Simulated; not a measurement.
# SrCd: what a guessed cell relaxes into, part 3 of 3

Where does this trial cell of SrCd go when cell and atoms are let free?

DFT PBE, scalar-relativistic, plane waves, PAW. Earlier steps stand in the parts before.

## (4) Final relaxation

The end of the coarse run is made exact in the group found at a tolerance of 0.06 Å and reduced to its primitive cell.

File input.yaml:

```yaml
crystal:
  lattice:
    - [0.0, 3.4099464985, 3.4099464985]
    - [3.4099464985, 0.0, 3.4099464985]
    - [3.4099464985, 3.4099464985, 0.0]
  atoms:
    - { symbol: Sr, position: [0.0, 0.0, 0.0] }
    - { symbol: Cd, position: [0.5, 0.5, 0.5] }
basis:
  ecutwfc: 420
kpoints:
  mp_grid: { grid: [14, 14, 14] }
hamiltonian:
  xc: pbe
scf:
  occupations: { method: gaussian, width: 0.1 }
output:
  forces: true
  stress: true
  eigenvalues: true
  write_density: true
  write_potential: true
  elf: true
  volumetric_format: npy
relax:
  adjacent_minimum: "off"
  f_tol: 0.01
  max_steps: 80
  cell: { stress_tol: 0.05 }
```

The run is started by

```sh
$ dft run input.yaml --threads 1 --pin off --max-ram 2048MiB --backend cpu --events-out ev --progress --plain --runs-dir out
```

The log of the run (excerpt; [...] marks lines left out):

```text
Warning: RAYON_NUM_THREADS=1 ignored (pool sized by the plan → 1); use --threads N
[...]
Pseudopotentials: kind: paw
Pseudopotential: Sr, paw, valence charge 10, recommended cutoff 420 eV (normal), Sr.paw
Pseudopotential: Cd, paw, valence charge 20, recommended cutoff 420 eV (normal), Cd.paw
Functional definition: PBE
[...]
Crystal: 2 atoms, lattice volume = 79.300 Å³
[...]
--- Relaxed structure (1 steps of the walk, 1 accepted, 1 SCFs on fresh bases) ---
  F+E_penalty+E_count = -11798.99424636 eV   max|allowed force component| = 6.377e-29 eV/Å   (the final SCF, on the basis selected at the relaxed cell)
  cell:  # Å, volume = 79.2999 Å³
    - [0.0, 3.4099464985, 3.4099464985]
    - [3.4099464985, 0.0, 3.4099464985]
    - [3.4099464985, 3.4099464985, 0.0]
  atoms:
    - { symbol: Sr, position: [0.0, 0.0, 0.0] }
    - { symbol: Cd, position: [0.5, 0.5, 0.5] }
```

It took 23 s on 1 thread of Arm Neoverse V1, shared host; peak memory 0.44 GiB.

Step by step:

| step | energy from step 1 (eV/cell) | largest force component (eV/Å) | pressure (GPa) | volume (Å³) |
| --- | --- | --- | --- | --- |
| 1 | 0.0000 | 0.0000 | 0.04 | 79.30 |
| 2 | 0.0000 | 0.0000 | 0.04 | 79.30 |

Step 1 is the start. Step 2 repeats the geometry before it on a plane-wave basis chosen anew for that cell, so its energy need not be comparable with the rows above.

Lengths and angles in the start's conventional setting:

|  | before | after | change |
| --- | --- | --- | --- |
| a (Å) | 6.820 | 6.820 | 0.0 % |
| b (Å) | 6.820 | 6.820 | 0.0 % |
| c (Å) | 6.820 | 6.820 | 0.0 % |
| volume (Å³/atom) | 39.65 | 39.65 | 0.0 % |
| shortest distance (Å) | 3.410 | 3.410 | 0.0 % |
| space group (0.01 Å) | Fm-3m | Fm-3m | same |

The run keeps the 48 symmetry operations of the start, so it could not have lowered the symmetry.

The maps below are laid out on this run's own conventional cell (a, b, c = 6.820, 6.820, 6.820 Å).

Density in a lattice plane of the grid's cell (edges 6.82 and 6.82 Å, at 0.000 of the third edge), which holds Sr and Cd.

Ten even steps from '0' (0.04 e/Å³) to '9' (24.59 e/Å³):
```
010000000014641000000001
000000000001110000000000
000000000000000000000000
000000000000000000000000
000000000000000000000000
000000000000000000000000
000000000000000000000000
110000000000000000000001
641000000001010000000014
972000000010001000000027
641000000001010000000014
110000000000000000000001
000000000000000000000000
000000000000000000000000
000000000000000000000000
000000000000000000000000
000000000000000000000000
000000000001110000000000
010000000014641000000001
001000000027972000000010
```
Columns run along the first of these edges and rows up along the second, over one cell in 24 and 20 even steps from the bottom left corner. Atoms in the plane (fractional): Sr at (0.00, 0.00), Sr at (0.50, 0.50), Cd at (0.00, 0.50), Cd at (0.50, 0.00).

ELF in the same plane.

Ten even steps from '0' (0.00) to '9' (0.90):
```
479830132356865323103897
999510232234543223201599
764101233222322233210146
110001233333333333210000
112222222221111222222211
333333210001100001233333
322233210146764101233222
543223201599999510232234
865323103897479830132356
985323114993039941132358
865323103897479830132356
543223201599999510232234
322233210146764101233222
333333210000110001233333
111222222211112222222221
100001233333333333210001
764101233222322233210146
999510232234543223201599
479830132356865323103897
039941132358985323114993
```
Columns run along the first of these edges and rows up along the second, over one cell in 24 and 20 even steps from the bottom left corner. Atoms in the plane (fractional): Sr at (0.00, 0.00), Sr at (0.50, 0.50), Cd at (0.00, 0.50), Cd at (0.50, 0.00).

Both are smooth fields of the valence electrons: close to the nuclei they are not physical.

## (5) Changed: mp_grid.shift [0.5, 0.5, 0.5]

input.yaml: that of step 4 with these lines changed.

```diff
@@ -11,3 +11,3 @@
 kpoints:
-  mp_grid: { grid: [14, 14, 14] }
+  mp_grid: { grid: [14, 14, 14], shift: [0.5, 0.5, 0.5] }
 hamiltonian:
@@ -18,8 +18,4 @@
   forces: true
+  eigenvalues: true
   stress: true
-  eigenvalues: true
-  write_density: true
-  write_potential: true
-  elf: true
-  volumetric_format: npy
 relax:
```

The run is started by

```sh
$ dft run input.yaml --threads 1 --pin off --max-ram 2048MiB --backend cpu --events-out ev --progress --plain --runs-dir out
```

The log of the run:

```text
Warning: crystal.symmetry: narrowed to the stabiliser of the k-point mesh — unitary ops 48 → 12; excluded 36 operations that carry a point of the 14×14×14 mesh (shift [0.5, 0.5, 0.5]) off the mesh (the run samples exactly the mesh kpoints.mp_grid names, as under crystal.symmetry.detect: false, and its converged state has the mesh's symmetry, not the crystal's; ε∞, the Born charges and the force constants of a linear response (`dielectric:` by the response, `phonons.method: dfpt`) are averaged over those of the crystal's operations that the state keeps within a tolerance, where `mesh_tensors`, `unaveraged_element` or `gamma_mean_max_change_ev_ang2` stands beside them; a row that `dielectric.field_direction` solves alone is averaged likewise, with nothing beside; a Γ-centred mesh of equal divisions is mapped onto itself by every operation and keeps the whole group, as does a half-shifted one under kpoints.further_shifts: images)
Warning: RAYON_NUM_THREADS=1 ignored (pool sized by the plan → 1); use --threads N
[... 9 set-up lines as earlier in the session ...]
Crystal: 2 atoms, lattice volume = 79.300 Å³
Basis set: ecut = 420 eV, 1471 PW (Γ), exchange–correlation on 72×72×72 points (8 copies of the dense FFT grid, shifted against one another)
Bands: 19, of which v1, the nominal top of the filled ones, is band 15 counted from 1 (14 counted from 0)
Symmetry: 12 space group operations
k-points: 280 of 2744
[... 8 set-up lines as earlier in the session ...]
SCF iter   1: F=—  HF=-11798.993202 eV  |F-HF|=—  |Δ(HF+E_count)|=         —  Δρ=1.24e-3  dr2=2.51e-3  ethr=1.77e-3  ⟨swp⟩=6.7  Hψ=29430  notcnv=0
preconditioner: auto → Kerker (q_TF=auto, 2.320 Å⁻¹)  [metal: Δε(μ)=0.007 eV  Ē_g=12.517 eV  σ=0.100 eV  W_gap=0.04  n_scr=14 (ndim 8)  ℏωp=18.6 eV  f_vac=0.000  D(μ)=1.57/eV (n_scr^D=14)]
SCF iter   2: F=—  HF=-11798.994797 eV  |F-HF|=—  |Δ(HF+E_count)|=   1.59e-3  Δρ=8.37e-4  dr2=1.01e-3  ethr=8.38e-6  ⟨swp⟩=2.9  Hψ=12230  notcnv=0
SCF iter   3: F=—  HF=-11798.994762 eV  |F-HF|=—  |Δ(HF+E_count)|=   3.56e-5  Δρ=3.98e-4  dr2=2.14e-4  ethr=3.37e-6  ⟨swp⟩=2.3  Hψ=6910  notcnv=0
SCF iter   4: F=—  HF=-11798.994713 eV  |F-HF|=—  |Δ(HF+E_count)|=   4.85e-5  Δρ=1.11e-4  dr2=1.06e-5  ethr=7.12e-7  ⟨swp⟩=2.0  Hψ=7253  notcnv=0
SCF iter   5: F=—  HF=-11798.994708 eV  |F-HF|=—  |Δ(HF+E_count)|=   5.77e-6  Δρ=3.90e-5  dr2=9.49e-7  ethr=3.52e-8  ⟨swp⟩=2.5  Hψ=8591  notcnv=0
SCF iter   6: F=-11798.994708 eV  HF=-11798.994708 eV  |F-HF|=4.50e-8  |Δ(HF+E_count)|=   8.61e-7  Δρ=1.01e-5  dr2=9.11e-8  ethr=3.33e-10  ⟨swp⟩=5.4  Hψ=28577  notcnv=0
SCF 1 converged in 6 iterations: F = -11798.994708 eV  dr2 = 9.11e-8
relax step   1: F+E_penalty+E_count = -11798.99470846 eV  Δ(F+E_penalty+E_count) = +0.000e0 eV  max|allowed force component| = 7.547e-29 eV/Å  Δτ_max = 0.0000 Å  P = +0.041 GPa  Ω = 79.300 Å³  (6 SCF iters, dr2 threshold 1.00e-7 eV, accepted)
Crystal: 2 atoms, lattice volume = 79.402 Å³
[... 2 set-up lines as earlier in the session ...]
iter 1 solved again at ethr=1.80e-8 eV; its pass at ethr=3.10e-3 eV (dr2=5.40e-6 eV) is discarded
SCF iter   1: F=—  HF=-11798.994724 eV  |F-HF|=—  |Δ(HF+E_count)|=         —  Δρ=5.46e-5  dr2=4.96e-6  ethr=1.80e-8  ⟨swp⟩=3.0  Hψ=33160  notcnv=0
preconditioner: auto → Kerker (q_TF=auto, 2.320 Å⁻¹)  [metal: Δε(μ)=0.006 eV  Ē_g=12.486 eV  σ=0.100 eV  W_gap=0.03  n_scr=14 (ndim 8)  ℏωp=18.6 eV  f_vac=0.000  D(μ)=1.57/eV (n_scr^D=14)]
SCF iter   2: F=—  HF=-11798.994723 eV  |F-HF|=—  |Δ(HF+E_count)|=   9.49e-7  Δρ=2.72e-5  dr2=1.54e-6  ethr=1.65e-8  ⟨swp⟩=2.0  Hψ=6944  notcnv=0
SCF iter   3: F=—  HF=-11798.994723 eV  |F-HF|=—  |Δ(HF+E_count)|=   5.09e-7  Δρ=1.11e-5  dr2=2.89e-7  ethr=5.15e-9  ⟨swp⟩=2.0  Hψ=5883  notcnv=0
SCF iter   4: F=—  HF=-11798.994723 eV  |F-HF|=—  |Δ(HF+E_count)|=   1.03e-7  Δρ=3.65e-6  dr2=1.29e-8  ethr=9.64e-10  ⟨swp⟩=2.0  Hψ=7270  notcnv=0
SCF iter   5: F=-11798.994723 eV  HF=-11798.994723 eV  |F-HF|=1.89e-10  |Δ(HF+E_count)|=   1.24e-9  Δρ=1.13e-6  dr2=7.74e-10  ethr=2.23e-11  ⟨swp⟩=5.0  Hψ=19610  notcnv=0
SCF 2 converged in 5 iterations: F = -11798.994723 eV  dr2 = 7.74e-10
relax step   2: F+E_penalty+E_count = -11798.99472265 eV  Δ(F+E_penalty+E_count) = -1.419e-5 eV  max|allowed force component| = 3.353e-29 eV/Å  Δτ_max = 0.0000 Å  P = +0.016 GPa  Ω = 79.402 Å³  energy of the carried Pulay correction = -1.200e-5 eV  (5 SCF iters, dr2 threshold 6.70e-9 eV, accepted)
[... 1 set-up line as earlier in the session ...]
iter 1 solved again at ethr=8.79e-8 eV; its pass at ethr=3.10e-3 eV (dr2=2.64e-5 eV) is discarded
SCF iter   1: F=—  HF=-11798.994734 eV  |F-HF|=—  |Δ(HF+E_count)|=         —  Δρ=2.22e-6  dr2=1.25e-9  ethr=8.79e-8  ⟨swp⟩=4.4  Hψ=48138  notcnv=0
eigensolver tolerance schedule: the retry pair's looser diagonalisation over-reported the residual by 21067.07 of it (diagonalisation noise at 1.48 of the residual, at the tolerance the schedule requests for it); recorded, not acted on — ethr = c·dr2/N_el stays at c = 1.0e-1
preconditioner: auto → Kerker (q_TF=auto, 2.320 Å⁻¹)  [metal: Δε(μ)=0.006 eV  Ē_g=12.485 eV  σ=0.100 eV  W_gap=0.03  n_scr=14 (ndim 8)  ℏωp=18.6 eV  f_vac=0.000  D(μ)=1.57/eV (n_scr^D=14)]
SCF iter   2: F=—  HF=-11798.994734 eV  |F-HF|=—  |Δ(HF+E_count)|=   4.01e-8  Δρ=1.21e-6  dr2=3.33e-10  ethr=4.17e-12  ⟨swp⟩=3.5  Hψ=12948  notcnv=0
SCF iter   3: F=—  HF=-11798.994734 eV  |F-HF|=—  |Δ(HF+E_count)|=   4.21e-9  Δρ=4.26e-7  dr2=1.36e-10  ethr=1.11e-12  ⟨swp⟩=2.0  Hψ=9224  notcnv=0
SCF iter   4: F=—  HF=-11798.994734 eV  |F-HF|=—  |Δ(HF+E_count)|=  8.55e-11  Δρ=1.51e-7  dr2=2.66e-11  ethr=1.00e-12  ⟨swp⟩=1.2  Hψ=5585  notcnv=0
SCF iter   5: F=-11798.994734 eV  HF=-11798.994734 eV  |F-HF|=3.64e-12  |Δ(HF+E_count)|=  3.64e-12  Δρ=5.37e-8  dr2=4.26e-12  ethr=1.00e-12  ⟨swp⟩=7.2  Hψ=28005  notcnv=0
SCF 3 converged in 5 iterations: F = -11798.994734 eV  dr2 = 4.26e-12
relax step   3: F+E_penalty+E_count = -11798.99473369 eV  Δ(F+E_penalty+E_count) = -1.104e-5 eV  max|allowed force component| = 3.366e-29 eV/Å  Δτ_max = 0.0000 Å  P = +0.016 GPa  Ω = 79.402 Å³  stress off target by 2.65e-2 GPa  SCF on the basis re-selected at this cell (its energy is not comparable with the rows above)  (5 SCF iters)
basis re-selected at this cell: Δ(F+E_penalty+E_count) = -1.104e-5 eV, ΔP = -0.000 GPa vs the last step (what re-selecting the basis moved, of the pressure what is left beyond the Pulay correction that the steps carried, after the strain that the cell walked since its last selection, with what the two solves' SCF thresholds leave and, on support functions, any second-order correction that the steps lacked; it is no measure of the basis error at this ecutwfc). This SCF's stress stands 2.65e-2 GPa from its target on what of the cell is left free (relax.cell.stress_tol is 5.00e-2 GPa) and its largest allowed force component is 3.37e-29 eV/Å (relax.f_tol is 1.00e-2 eV/Å): within both
SCF converged after 5 iterations
Free energy (F): -11798.994734 eV
Harris-Foulkes:  -11798.994734 eV  (|F-HF|=3.64e-12)
Internal energy: -11798.986864 eV  (E = F + TS)
E sigma→0 (E₀):  -11798.990799 eV
Entropy (-TS):   -0.007870 eV (-3.935 meV/atom)
Fermi energy:    7.067792 eV
--- Per-component energies (eV) ---
  E_band       = -656.588387
  E_kinetic    = 747.787005
  E_local      = -4874.689213  (includes V_loc(G=0)·N_el)
  E_nonlocal   = 233.262695
  E_hartree    = 2098.720932
  E_xc         = -348.804990
  E_vxc        = -381.921249  (∫ρ·V_xc dr)
  E_paw        = -6776.187581  (= ΣΔE_a)
  E_vpaw       = -578.469531  (= ΣTr[D̂ρ^β])
  E_aug_tail   = 0.000012  (compensation charges beyond the density's cutoff)
  E_ewald      = -2879.075725
  E_smearing   = -0.007870  (= −TS)
  E_closure    = 0.000000  (closes the sum)
  Σ components = -11798.994734   (vs F -11798.994734, Δ=0.00e0)
--- Forces (eV/Å), atoms counted from 1 ---
  atom   1  Sr     0.00000000     0.00000000    -0.00000000
  atom   2  Cd    -0.00000000     0.00000000     0.00000000
  max |Σ_I F_I| component: 6.73e-29 eV/Å
--- Stress (GPa, compression-positive) ---
        0.015524      -0.010952      -0.010952
       -0.010952       0.015524      -0.010952
       -0.010952      -0.010952       0.015524
  P = ⅓ Tr σ = 0.0155 GPa (0.155 kbar)
--- Band table (eV; the first three rows and the last of 280) ---
  k-point 0: bands = ["-95.8735", "-56.9169", "-56.9166", "-56.9166", "-29.1770", "-11.1510", "-11.1506", "-11.1506", "-1.7917", "-1.7917", "-1.7281", "-1.7278", "-1.7278", "1.7832", "9.4513", "9.5127", "9.5127", "10.3295", "10.3295"]
  k-point 1: bands = ["-95.8735", "-56.9169", "-56.9166", "-56.9166", "-29.1768", "-11.1554", "-11.1516", "-11.1514", "-1.7895", "-1.7872", "-1.7277", "-1.7261", "-1.7246", "1.8586", "9.1470", "9.3260", "9.5294", "9.8359", "10.1916"]
  k-point 2: bands = ["-95.8735", "-56.9169", "-56.9166", "-56.9166", "-29.1764", "-11.1654", "-11.1537", "-11.1532", "-1.7827", "-1.7786", "-1.7258", "-1.7214", "-1.7188", "2.0444", "8.4335", "9.0387", "9.1594", "9.8291", "10.1463"]
  k-point 279: bands = ["-95.8735", "-56.9169", "-56.9166", "-56.9166", "-29.1743", "-11.2151", "-11.1654", "-11.1640", "-1.7461", "-1.7424", "-1.7137", "-1.6917", "-1.6901", "3.7796", "5.2395", "7.8518", "7.9675", "10.9671", "11.0139"]
--- Relaxed structure (2 steps of the walk, 2 accepted, 1 SCFs on fresh bases) ---
  F+E_penalty+E_count = -11798.99473369 eV   max|allowed force component| = 3.366e-29 eV/Å   (the final SCF, on the basis selected at the relaxed cell)
  cell:  # Å, volume = 79.4025 Å³
    - [-0.0017059510141205613, 3.4105634153856625, 3.4105634153856625]
    - [3.4105634153856625, -0.0017059510141205617, 3.4105634153856625]
    - [3.4105634153856625, 3.4105634153856625, -0.0017059510141205617]
  atoms:
    - { symbol: Sr, position: [1.2869739290632075e-37, -9.192670921880055e-38, -9.192670921880055e-38] }
    - { symbol: Cd, position: [0.5, 0.5, 0.5000000000000001] }
```

Wall time 79 s (1 thread of Arm Neoverse V1, shared host); peak memory 0.62 GiB.

| run | ending | energy change | pressure (GPa) | gap (eV) | force (eV/Å) | cycles | time |
| --- | --- | --- | --- | --- | --- | --- | --- |
| step 4 | converged | 0 | 0.0 | 0.00 | 0.00 | - | 23 s |
| variant | converged | -0.2 meV/atom | 0.0 | 0.00 | 0.00 | - | 79 s |

Changing the k-point mesh moves the energy by -0.2 meV/atom, and the final volume goes from 79.30 to 79.40 Å³. Sampling errors of the energy have no fixed sign. The relaxations can also end on different shapes, since the mesh sets the symmetry kept.

## (6) What came out

The summary covers parts 1 to 3. Changes of volume or cell count from the first structure of part 1.

| quantity | value |
| --- | --- |
| symmetry at the end (tolerance 0.05 Å) | space group Fm-3m (No. 225) |
| conventional cell | a = 6.820 Å, b = 6.820 Å, c = 6.820 Å, α = 90.00°, β = 90.00°, γ = 90.00° |
| volume | 39.65 Å³/atom |
| energy over the elements | -0.16 eV/atom |
| gap on the mesh | none (metal) |

The space group Fm-3m (No. 225) is kept, and the volume per atom grows by 61.7 % from the first guess. A negative formation energy is needed for stability but isn't enough; other structures and compounds were not set against it here. No finished test with a distortion of lower symmetry is shown, so the end may be a saddle point.
